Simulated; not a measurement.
# Filling a hard-walled sphere of radius 6.33 bohr*, with a point charge of +2 at the centre, 37 to 43 electrons, part 2 of 2

a radial solver, non-relativistic spin-polarised Kohn-Sham, r2SCAN, spherically averaged shells. The steps go on from the part before.

### Step 7. N = 42

Next run: add 1g up. Settings:

```ini
kind = hard wall
xc = R2SCAN
radius = 6.33  # bohr
z = 2  # e
electrons = 42
background = 0  # e
configuration = 1s2 1p6 1d10 2s2 1f14 1g(up 8, down 0)
```

The program writes no log. Results of the run, from its result record (rounded, main fields):

```text
{
  "status": "converged",
  "energy_total [hartree]": 163.970911,
  "energy_kinetic [hartree]": 31.49381,
  "energy_external [hartree]": -23.23707,
  "energy_hartree [hartree]": 170.3887,
  "energy_xc [hartree]": -14.6745,
  "energy_background [hartree]": 0.0,
  "orbitals [level, occupation, hartree, mean radius in bohr]": [
    ["1s up", 1, 7.58868, 3.92071],
    ["1p up", 3, 7.64908, 4.88236],
    ["1d up", 5, 7.74294, 4.93174],
    ["2s up", 1, 7.64767, 1.89007],
    ["1f up", 7, 7.87935, 4.98283],
    ["1g up", 8, 8.05614, 5.03307],
    ["1s down", 1, 7.61287, 2.38314],
    ["1p down", 3, 7.69517, 4.85192],
    ["1d down", 5, 7.7919, 4.90849],
    ["2s down", 1, 7.66821, 3.3918],
    ["1f down", 7, 7.9318, 4.96553]
  ],
  "r2_mean [bohr^2]": 23.79369,
  "mag [bohr magneton]": 8,
  "err": 7.2e-07
}
```

Next run: add 1g down. Changed: configuration = 1s2 1p6 1d10 2s2 1f14 1g(up 7, down 1).

Result:

```text
{
  "status": "converged",
  "energy_total [hartree]": 164.02176,
  "energy_kinetic [hartree]": 31.49498,
  "energy_external [hartree]": -23.23634,
  "energy_hartree [hartree]": 170.3879,
  "energy_xc [hartree]": -14.62475,
  "energy_background [hartree]": 0.0,
  "orbitals [level, occupation, hartree, mean radius in bohr]": [
    ["1s up", 1, 7.59234, 3.76993],
    ["1p up", 3, 7.6544, 4.87932],
    ["1d up", 5, 7.74849, 4.92944],
    ["2s up", 1, 7.64892, 2.03722],
    ["1f up", 7, 7.88516, 4.98112],
    ["1g up", 7, 8.06223, 5.03185],
    ["1s down", 1, 7.61047, 2.58629],
    ["1p down", 3, 7.68868, 4.85683],
    ["1d down", 5, 7.78491, 4.9122],
    ["2s down", 1, 7.66406, 3.19442],
    ["1f down", 7, 7.92421, 4.96823],
    ["1g down", 1, 8.1042, 5.02255]
  ],
  "r2_mean [bohr^2]": 23.7941,
  "mag [bohr magneton]": 6,
  "err": 3.4e-07
}
```

Next run: add 1h up. Changed: configuration = 1s2 1p6 1d10 2s2 1f14 1g(up 7, down 0) 1h(up 1, down 0).

Result:

```text
{
  "status": "converged",
  "energy_total [hartree]": 164.184806,
  "energy_kinetic [hartree]": 31.7226,
  "energy_external [hartree]": -23.23371,
  "energy_hartree [hartree]": 170.3609,
  "energy_xc [hartree]": -14.66495,
  "energy_background [hartree]": 0.0,
  "orbitals [level, occupation, hartree, mean radius in bohr]": [
    ["1s up", 1, 7.58772, 3.89769],
    ["1p up", 3, 7.64833, 4.88277],
    ["1d up", 5, 7.74217, 4.9321],
    ["2s up", 1, 7.64619, 1.91362],
    ["1f up", 7, 7.87856, 4.9831],
    ["1g up", 7, 8.05534, 5.03325],
    ["1h up", 1, 8.27072, 5.08108],
    ["1s down", 1, 7.61148, 2.35234],
    ["1p down", 3, 7.69447, 4.85056],
    ["1d down", 5, 7.79128, 4.90739],
    ["2s down", 1, 7.66718, 3.42109],
    ["1f down", 7, 7.93126, 4.96468]
  ],
  "r2_mean [bohr^2]": 23.80232,
  "mag [bohr magneton]": 8,
  "err": 1.6e-07
}
```

Next run: move 1g up to 1g down: the same state as a run above.

| candidate | configuration | above the lowest (hartree*) |
| --- | --- | --- |
| add 1g up | 1s2 1p6 1d10 2s2 1f14 1g(up 8, down 0) | lowest |
| add 1g down | 1s2 1p6 1d10 2s2 1f14 1g(up 7, down 1) | 0.0508 |
| add 1h up | 1s2 1p6 1d10 2s2 1f14 1g(up 7, down 0) 1h(up 1, down 0) | 0.214 |
| move 1g up to 1g down | 1s2 1p6 1d10 2s2 1f14 1g(up 7, down 1) | 0.0508 |

The series goes on from 1s2 1p6 1d10 2s2 1f14 1g(up 8, down 0).

### Step 8. Electron number 43

Next run: add 1g up. Settings:

```ini
kind = hard wall
xc = R2SCAN
radius = 6.33  # bohr
z = 2  # e
electrons = 43
background = 0  # e
configuration = 1s2 1p6 1d10 2s2 1f14 1g(up 9, down 0)
```

The program writes no log. Results of the run, from its result record (rounded, main fields):

```text
{
  "status": "converged",
  "energy_total [hartree]": 172.1154,
  "energy_kinetic [hartree]": 32.66381,
  "energy_external [hartree]": -23.61161,
  "energy_hartree [hartree]": 178.219,
  "energy_xc [hartree]": -15.1558,
  "energy_background [hartree]": 0.0,
  "orbitals [level, occupation, hartree, mean radius in bohr]": [
    ["1s up", 1, 7.76975, 4.12605],
    ["1p up", 3, 7.82777, 4.8923],
    ["1d up", 5, 7.92113, 4.94023],
    ["2s up", 1, 7.83288, 1.69502],
    ["1f up", 7, 8.05693, 4.99012],
    ["1g up", 9, 8.23306, 5.03938],
    ["1s down", 1, 7.79923, 2.49874],
    ["1p down", 3, 7.87895, 4.8598],
    ["1d down", 5, 7.97538, 4.91532],
    ["2s down", 1, 7.85312, 3.28407],
    ["1f down", 7, 8.11495, 4.97151]
  ],
  "r2_mean [bohr^2]": 23.90292,
  "mag [bohr magneton]": 9,
  "err": 6.1e-07
}
```

Next run: add 1g down. Changed: configuration = 1s2 1p6 1d10 2s2 1f14 1g(up 8, down 1).

Result:

```text
{
  "status": "converged",
  "energy_total [hartree]": 172.172229,
  "energy_kinetic [hartree]": 32.66484,
  "energy_external [hartree]": -23.61086,
  "energy_hartree [hartree]": 178.2182,
  "energy_xc [hartree]": -15.1,
  "energy_background [hartree]": 0.0,
  "orbitals [level, occupation, hartree, mean radius in bohr]": [
    ["1s up", 1, 7.77366, 4.00623],
    ["1p up", 3, 7.83299, 4.88948],
    ["1d up", 5, 7.92656, 4.93809],
    ["2s up", 1, 7.8338, 1.81145],
    ["1f up", 7, 8.06259, 4.98853],
    ["1g up", 8, 8.23897, 5.03823],
    ["1s down", 1, 7.79663, 2.71341],
    ["1p down", 3, 7.87244, 4.86462],
    ["1d down", 5, 7.96838, 4.91897],
    ["2s down", 1, 7.84914, 3.07507],
    ["1f down", 7, 8.10735, 4.97417],
    ["1g down", 1, 8.28701, 5.02781]
  ],
  "r2_mean [bohr^2]": 23.9033,
  "mag [bohr magneton]": 7,
  "err": 5.7e-07
}
```

Next run: add 1h up. Changed: configuration = 1s2 1p6 1d10 2s2 1f14 1g(up 8, down 0) 1h(up 1, down 0).

Result:

```text
{
  "status": "converged",
  "energy_total [hartree]": 172.328595,
  "energy_kinetic [hartree]": 32.89211,
  "energy_external [hartree]": -23.60831,
  "energy_hartree [hartree]": 178.1913,
  "energy_xc [hartree]": -15.14649,
  "energy_background [hartree]": 0.0,
  "orbitals [level, occupation, hartree, mean radius in bohr]": [
    ["1s up", 1, 7.76887, 4.10818],
    ["1p up", 3, 7.82705, 4.89267],
    ["1d up", 5, 7.92039, 4.94055],
    ["2s up", 1, 7.83139, 1.71337],
    ["1f up", 7, 8.05617, 4.99036],
    ["1g up", 8, 8.23229, 5.03953],
    ["1h up", 1, 8.44697, 5.08656],
    ["1s down", 1, 7.79789, 2.46678],
    ["1p down", 3, 7.87825, 4.8585],
    ["1d down", 5, 7.97476, 4.91428],
    ["2s down", 1, 7.85208, 3.31459],
    ["1f down", 7, 8.11441, 4.97069]
  ],
  "r2_mean [bohr^2]": 23.9112,
  "mag [bohr magneton]": 9,
  "err": 3.8e-07
}
```

Next run: move 1g up to 1g down: the same state as a run above.

| candidate | configuration | above the lowest (hartree*) |
| --- | --- | --- |
| add 1g up | 1s2 1p6 1d10 2s2 1f14 1g(up 9, down 0) | lowest |
| add 1g down | 1s2 1p6 1d10 2s2 1f14 1g(up 8, down 1) | 0.0568 |
| add 1h up | 1s2 1p6 1d10 2s2 1f14 1g(up 8, down 0) 1h(up 1, down 0) | 0.213 |
| move 1g up to 1g down | 1s2 1p6 1d10 2s2 1f14 1g(up 8, down 1) | 0.0568 |

Kept: 1s2 1p6 1d10 2s2 1f14 1g(up 9, down 0).

### Step 9. Trends over these counts

| N | configuration | unpaired | chemical potential (hartree*) | addition energy (hartree*) | rms radius (bohr*) |
| --- | --- | --- | --- | --- | --- |
| 37 | 1s2 1p6 1d10 2s2 1f14 1g(up 3, down 0) | 3 | 7.084 | 0.176 | 4.81 |
| 38 | 1s2 1p6 1d10 2s2 1f14 1g(up 4, down 0) | 4 | 7.260 | 0.177 | 4.83 |
| 39 | 1s2 1p6 1d10 2s2 1f14 1g(up 5, down 0) | 5 | 7.437 | 0.177 | 4.84 |
| 40 | 1s2 1p6 1d10 2s2 1f14 1g(up 6, down 0) | 6 | 7.614 | 0.177 | 4.85 |
| 41 | 1s2 1p6 1d10 2s2 1f14 1g(up 7, down 0) | 7 | 7.791 | 0.177 | 4.87 |
| 42 | 1s2 1p6 1d10 2s2 1f14 1g(up 8, down 0) | 8 | 7.968 | 0.177 | 4.88 |
| 43 | 1s2 1p6 1d10 2s2 1f14 1g(up 9, down 0) | 9 | 8.144 | - | 4.89 |

Chemical potential E(N) - E(N-1); addition energy E(N+1) + E(N-1) - 2E(N).

Density of N = 43:

r (bohr*), 4πr² × density and a bar:
```
     0.20       0.81 #
     0.67       1.67 ##
     1.14       1.02 #
     1.61       0.49 #
     2.08       0.26 
     2.55       0.32 
     3.02       0.87 #
     3.50       2.56 ###
     3.97       6.72 ########
     4.44      14.56 #################
     4.91      24.10 ############################
     5.38      25.92 ##############################
     5.85      11.93 ##############
     6.32       0.01
```

### Step 10. Outcome

The summary covers parts 1 to 2.

| quantity | value |
| --- | --- |
| closed shells at N | none in this range |
| most unpaired electrons | 9 at N = 43 |
| configuration at N = 43 | 1s2 1p6 1d10 2s2 1f14 1g(up 9, down 0) |

What this shows: No closed-shell configuration falls in this range. Among the lowest states kept at each count, up to 9 electrons are unpaired (N = 43), since exchange favours parallel spins. Spherical averaging forbids deformation, and the greedy search can miss a lower configuration.
